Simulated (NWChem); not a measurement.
# Atomisation of 1,3-cyclohexadiene (C$_{6}$H$_{8}$)

```
C
H 1 1.1094
H 1 1.1187 2 105.43
C 1 1.5107 2 111.13 3 116.89
C 4 1.3567 1 120.12 2 154.58
H 5 1.1019 4 120.53 1 176.78
H 4 1.1023 5 120.67 6 0.93
C 5 1.4665 6 118.87 4 178.49
C 8 1.3567 5 120.58 6 167.09
H 8 1.1019 9 120.53 5 178.47
H 9 1.1023 8 120.67 10 0.93
C 9 1.5107 11 119.08 8 -175.89
H 12 1.1094 9 111.13 11 -29.50
H 12 1.1187 13 105.43 9 -116.89
```
Charge 0, spin multiplicity 1.

Everything below was run with NWChem. Structure: optimised with PBE/def2-SVP, held to C2 symmetry and with no frequency check, so it may be a saddle point. It is one conformer; others weren't searched.

Basis set: def2-SVP. The atomisation energy is electronic alone: no zero-point, thermal, spin-orbit or counterpoise terms. No value is extrapolated to the basis-set limit. Free atoms are single determinants with multiplicities C 3, H 2.

B3LYP has NWChem's definition, with VWN1-RPA local correlation. The stability of the SCF solutions was not checked. Open-shell Hartree-Fock references start from PBE0 orbitals.

Question: For the atomisation energy, HF gives 1126.9 kcal/mol and LDA (SVWN5) gives 1709.0 kcal/mol. What do BHandHLYP, B3LYP, PBE0 give?

Answer: BHandHLYP: 1445.1 kcal/mol; B3LYP: 1480.0 kcal/mol; PBE0: 1506.9 kcal/mol.
